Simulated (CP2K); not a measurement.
# IPEA1-xTB run of C3H8SSi (SMILES CC1[SiH2]CS1)

What is the energy difference between two shapes of C3H8SSi at IPEA1-xTB? 

The calculation is run with CP2K 2026.2.

2 further runs of the same task are left out: 1 that didn't finish, 1 set aside as unsound or not needed.

### Step 1. The molecule

The species is C3H8SSi (13 atoms), meant as a singlet with charge 0. As SMILES, `CC1[SiH2]CS1`. Geometry: a rough force-field guess.

Bond lengths: C1–C2 1.480 Å, C2–Si3 1.869 Å, Si3–C4 1.862 Å, C2–S5 1.859 Å, C4–S5 1.856 Å, C1–H6 1.161 Å, C1–H7 1.053 Å, C1–H8 1.118 Å, C2–H9 1.139 Å, Si3–H10 1.539 Å, Si3–H11 1.475 Å, C4–H12 1.116 Å, C4–H13 1.007 Å. Some angles: C1–C2–Si3 115.0°, C1–C2–S5 114.3°, Si3–C2–S5 88.1°, C2–Si3–C4 85.5°, Si3–C4–S5 88.4°, C2–S5–C4 86.0°, C1–C2–H9 112.1°, Si3–C2–H9 113.3°, S5–C2–H9 112.0°, C2–C1–H6 108.9°.

### Step 2. Energy and forces at IPEA1-xTB

Input file job.inp:

```
&GLOBAL
  PROJECT job
  RUN_TYPE ENERGY_FORCE
  PRINT_LEVEL MEDIUM
&END GLOBAL
&FORCE_EVAL
  METHOD QS
  &DFT
    CHARGE 0
    MULTIPLICITY 1
    &QS
      METHOD XTB
      EPS_DEFAULT 1.0E-10
      &XTB
        GFN_TYPE TBLITE
        &TBLITE
          METHOD IPEA1
        &END TBLITE
        CHECK_ATOMIC_CHARGES F
      &END XTB
    &END QS
    # no periodic images
    &POISSON
      PERIODIC NONE
      POISSON_SOLVER ANALYTIC
    &END POISSON
    # self-consistent field
    &SCF
      SCF_GUESS ATOMIC
      EPS_SCF 1.0E-07
      MAX_SCF 150
      ADDED_MOS 4
      &DIAGONALIZATION
        ALGORITHM STANDARD
      &END DIAGONALIZATION
      &MIXING
        METHOD DIRECT_P_MIXING
        ALPHA 0.4
      &END MIXING
      &SMEAR ON
        METHOD FERMI_DIRAC
        ELECTRONIC_TEMPERATURE [K] 300
      &END SMEAR
    &END SCF
    # extra output
    &PRINT
      &MOMENTS
        PERIODIC F
        REFERENCE COM
        MAX_MOMENT 1
      &END MOMENTS
      &MO ON
        ENERGIES T
        OCCUPATION_NUMBERS T
        NDIGITS 6
        &EACH
          QS_SCF 0
        &END EACH
        ADD_LAST NUMERIC
      &END MO
      &HIRSHFELD OFF
      &END HIRSHFELD
    &END PRINT
  &END DFT
  &SUBSYS
    &CELL
      ABC [angstrom] 16.9 15.8 16
      PERIODIC NONE
    &END CELL
    &COORD
      C      6.823500     7.605750     8.432900
      C      8.132800     8.141850     8.868200
      Si     9.616100     7.402550     8.004900
      C      9.404000     8.782350     6.772000
      S      8.581300     9.776950     8.105100
      H      5.980300     8.283950     8.854300
      H      6.631800     6.625950     8.768700
      H      6.682200     7.678650     7.326300
      H      8.234000     8.159150    10.002200
      H     10.919700     7.544750     8.811000
      H      9.439400     6.023050     7.512800
      H      8.645500     8.517350     5.997800
      H     10.177900     9.236350     6.315500
    &END COORD
  &END SUBSYS
  # extra output
  &PRINT
    &FORCES ON
    &END FORCES
  &END PRINT
&END FORCE_EVAL
```

On the command line:

```
$ OMP_NUM_THREADS=1 cp2k.psmp job.inp > job.out
```

The program printed:

```text
CP2K| version string:                                       CP2K version 2026.2
 CP2K| Input file name                                                   job.inp

 GLOBAL| Basis set file name                                           BASIS_SET
 GLOBAL| Potential file name                                           POTENTIAL
 GLOBAL| Coordinate file name                                      __STD_INPUT__
 GLOBAL| Method name                                                        CP2K
 GLOBAL| Project name                                                        job
 GLOBAL| Run type                                                   ENERGY_FORCE
 GLOBAL| FFT library                                                       FFTW3
 GLOBAL| Diagonalization library                                       ScaLAPACK
 GLOBAL| Global print level                                               MEDIUM
 GLOBAL| Total number of message passing processes                             1
 GLOBAL| Number of threads for this process                                    1
 GLOBAL| CPU model name                                 Intel(R) Xeon(R) 6975P-C

 CELL| Volume [angstrom^3]:                                          4272.320000
 CELL| Vector a [angstrom]:      16.900     0.000     0.000   |a| =    16.900000
 CELL| Vector b [angstrom]:       0.000    15.800     0.000   |b| =    15.800000
 CELL| Vector c [angstrom]:       0.000     0.000    16.000   |c| =    16.000000
 CELL| Angle (b,c), alpha [degree]:                                    90.000000
 CELL| Angle (a,c), beta  [degree]:                                    90.000000
 CELL| Angle (a,b), gamma [degree]:                                    90.000000
 CELL| Numerically orthorhombic:                                             YES
 CELL| Periodicity                                                          NONE

 GENERATE|  Preliminary Number of Bonds generated:                             0
 GENERATE|  Achieved consistency in connectivity generation.

                  #####   #####        #     #   #     #       #
                 #     # #     #      #    ##### #     #   # #####  ####
                 #     # #           #       #   ###   #       #   #    #
                 #     #  #####     #        #   #  #  #   #   #   ######
                 #   # #       #   #         #   #   # #   #   #   #
                 #    #  #     #  #          #   #  #  # # #   #    #   #
                  #### #  #####  #           #   ###   ##  #   #     ###

                                   IPEA1-xTB
                                 Version 0.0

 xTB| Parameter file                                             xTB1_parameters
 xTB| Basis expansion STO-NG                                                   6
 xTB| Basis expansion STO-NG for Hydrogen                                      4
 xTB| Repulsive pair potential accuracy                               0.1000E-09
 xTB| Repulsive enhancement factor                                      0.000000
 xTB| Halogen interaction potential                                            T
 xTB| Halogen interaction potential cutoff radius                         20.000
 xTB| Nonbonded interactions                                                   F
 xTB| vdW potential type:                                              DFTD3(BJ)
 xTB| D3 Dispersion: Parameter                                         dftd3.dat
 xTB| Huckel constants ks kp kd                        1.850     2.250     2.000
 xTB| Huckel constants ksp k2sh                                  2.080     2.850
 xTB| Mataga-Nishimoto exponent                                            2.000
 xTB| Repulsion potential exponent                                         1.500
 xTB| Coordination number scaling kcn(s) kcn(p) kc     0.006    -0.003    -0.005
 xTB| Electronegativity scaling                                           -0.007
 xTB| Halogen potential scaling kxr kx2                          1.300     0.440
 xTB| SCC mixer:                                                       AUTO
 xTB| tblite accuracy:                                                 1.000E+00
 xTB| tblite SCC mixer damping:                                            0.400
 xTB| tblite SCC mixer iterations:                                           250
 xTB| tblite SCC mixer memory:                                               250
 xTB| tblite SCC mixer solver:                                         GVD
 xTB| tblite SCC mixer omega0:                                         1.000E-02
 xTB| tblite SCC mixer min weight:                                     1.000E+00
 xTB| tblite SCC mixer max weight:                                     1.000E+05
 xTB| tblite SCC mixer weight factor:                                  1.000E-02

 ATOMIC KIND INFORMATION

  1. Atomic kind: C                                     Number of atoms:       3

     Orbital Basis Set                                                 C _STO-9G

       Number of orbital shell sets:                                           3
       Number of orbital shells:                                               3
       Number of primitive Cartesian functions:                               21
       Number of Cartesian basis functions:                                    5
       Number of spherical basis functions:                                    5
       Norm type:                                                              3

     AE Potential information for                                         Carbon
       Gaussian exponent of the core charge distribution:               3.373250
       Electronic configuration (s p d ...):                       2   2   0   0

[... 98 lines left out ...]
 PW_GRID|   Bounds   3             -7       7                Points:          15
 PW_GRID| Volume element (a.u.^3)   8.543         Volume (a.u.^3)     28831.0448
 PW_GRID| Grid span                                                    FULLSPACE

 POISSON| Solver                                                        ANALYTIC
 POISSON| Periodicity                                                       NONE

 Extrapolation method: initial_guess

 Number of electrons:                                                         30
 Number of occupied orbitals:                                                 15
 Number of molecular orbitals:                                                49

 Number of orbital functions:                                                 49
 Number of independent orbital functions:                                     49

 SCF WAVEFUNCTION OPTIMIZATION

  Step     Update method      Time    Convergence         Total energy    Change
  ------------------------------------------------------------------------------
     1 TBLite/Diag 0.40E+00    0.0     0.30336709       -17.1935735967 -1.72E+01
     2 TBLite/Diag 0.40E+00    0.0     0.34976473       -17.2885394480 -9.50E-02
     3 TBLite/Diag 0.40E+00    0.0     0.13395339       -17.3679959199 -7.95E-02
     4 TBLite/Diag 0.40E+00    0.0     0.02840349       -17.3713140783 -3.32E-03
     5 TBLite/Diag 0.40E+00    0.0     0.01440907       -17.3717143865 -4.00E-04
     6 TBLite/Diag 0.40E+00    0.0     0.00337427       -17.3717404378 -2.61E-05
     7 TBLite/Diag 0.40E+00    0.0     0.00164512       -17.3717431340 -2.70E-06
     8 TBLite/Diag 0.40E+00    0.0     0.00048771       -17.3717463767 -3.24E-06
     9 TBLite/Diag 0.40E+00    0.0     0.00083962       -17.3717484535 -2.08E-06
    10 TBLite/Diag 0.40E+00    0.0     0.00021118       -17.3717483309  1.23E-07
    11 TBLite/Diag 0.40E+00    0.0     0.00019406       -17.3717484557 -1.25E-07
    12 TBLite/Diag 0.40E+00    0.0     0.00000877       -17.3717484560 -2.92E-10
    13 TBLite/Diag 0.40E+00    0.0     0.00000178       -17.3717484560 -9.05E-12
    14 TBLite/Diag 0.40E+00    0.0     0.00000009       -17.3717484560 -2.49E-14

  *** SCF run converged in    14 steps ***

  Core Hamiltonian energy:                                    -17.61195447026896
  Repulsive potential energy:                                   0.24109343559268
  Electrostatic energy:                                         0.00463513069317
  Self-consistent dispersion energy:                            0.00000000000000
  Non-self consistent dispersion energy:                       -0.00552255202406
  Correction for halogen bonding:                               0.00000000000000
  Electronic entropic energy:                                  -0.00000000000000
  Fermi energy:                                                -0.26664237580826

  Total energy:                                               -17.37174845600717
  Total energy (extrapolated to T->0):                        -17.37174845600717

 MULLIKEN POPULATION ANALYSIS

  # Atom   Element   Kind        Atomic population                    Net charge
       1     C          1                 4.052109                     -0.052109
       2     C          1                 4.031710                     -0.031710
       4     C          1                 4.061330                     -0.061330
[... 9 lines of this table left out ...]
      13     H          4                 0.947766                      0.052234
 # Total charge                          30.000000                     -0.000000

 TB_DIPOLE| Dipole type                                             non-periodic
 TB_DIPOLE| Ref. Point [Bohr]      16.40646245      15.92660859      15.18979293
 TB_DIPOLE| Moment [a.u.]          -0.07351176      -0.30463163      -0.11905664
 TB_DIPOLE| Moment [Debye]         -0.18684825      -0.77429629      -0.30261175
 TB_DIPOLE| Derivative [a.u.]       0.00000000       0.00000000       0.00000000

 MO| EIGENVALUES AND OCCUPATION NUMBERS
 MO|
 MO|  Index      Eigenvalue [a.u.]        Eigenvalue [eV]             Occupation
 MO|      1              -0.924439             -25.155262               2.000000
 MO|      2              -0.808485             -21.999995               2.000000
 MO|      3              -0.752095             -20.465545               2.000000
[... 45 lines of this table left out ...]
 MO|     49              49.788971            1354.826803               0.000000
 MO| Sum:                                                              30.000000
 MO| E(Fermi):           -0.266642 a.u.         -7.255708 eV
 MO| Band gap:            0.162773 a.u.          4.429278 eV

 ENERGY| Total FORCE_EVAL ( QS ) energy [hartree]            -17.371748456007168

 FORCES| Atomic forces [hartree/bohr]
 FORCES|   Atom     x               y               z               |f|
 FORCES|      1 -6.41786994E-02  7.14310906E-02 -1.51539991E-02   9.72159958E-02
 FORCES|      2  2.71311879E-02 -1.59612760E-02  5.34386552E-02   6.20205898E-02
 FORCES|      3  4.23287361E-02 -1.78308419E-02  1.56950115E-02   4.85385848E-02
[... 10 lines of this table left out ...]
 FORCES| Sum    -2.84494650E-16  1.73472348E-16  2.01227923E-16
 FORCES| Total atomic force                                       3.89258961E-16

 MEMORY| Estimated peak process memory [MiB]                                 194

 -------------------------------------------------------------------------------
 ----                             MULTIGRID INFO                            ----
 -------------------------------------------------------------------------------
 total grid count     :          4160              cutoff [a.u.]            1.00

 -------------------------------------------------------------------------------
 -                                                                             -
 -                                T I M I N G                                  -
 -                                                                             -
 -------------------------------------------------------------------------------
 SUBROUTINE                       CALLS  ASD         SELF TIME        TOTAL TIME
                                MAXIMUM       AVERAGE  MAXIMUM  AVERAGE  MAXIMUM
 CP2K                                 1  1.0    0.004    0.004    0.061    0.061
 qs_forces                            1  2.0    0.000    0.000    0.049    0.049
 qs_energies                          1  3.0    0.000    0.000    0.039    0.039
 scf_env_do_scf                       1  4.0    0.000    0.000    0.033    0.033
 scf_env_do_scf_inner_loop           14  5.0    0.001    0.001    0.032    0.032
 qs_scf_new_mos                      14  6.0    0.000    0.000    0.028    0.028
 cp_dbcsr_plus_fm_fm_t               16  7.9    0.000    0.000    0.014    0.014
 calculate_dm_sparse                 15  7.0    0.000    0.000    0.013    0.013
 dbcsr_multiply_generic              16  8.9    0.001    0.001    0.010    0.010
 eigensolver                         15  7.0    0.000    0.000    0.007    0.007
 qs_init_subsys                       1  2.0    0.002    0.002    0.007    0.007
 build_tblite_matrices                2  4.0    0.004    0.004    0.007    0.007
 copy_dbcsr_to_fm                    29  7.4    0.000    0.000    0.007    0.007
 dbcsr_complete_redistribute         61  9.2    0.004    0.004    0.007    0.007
 rebuild_ks_matrix                   15  6.8    0.000    0.000    0.006    0.006
 -------------------------------------------------------------------------------

 -------------------------------------------------------------------------------
```

It took 0.97 s on 1 thread of Intel Xeon 6975P-C (Granite Rapids), shared host; peak memory 0.19 GiB.

[end of part 1 of 2]
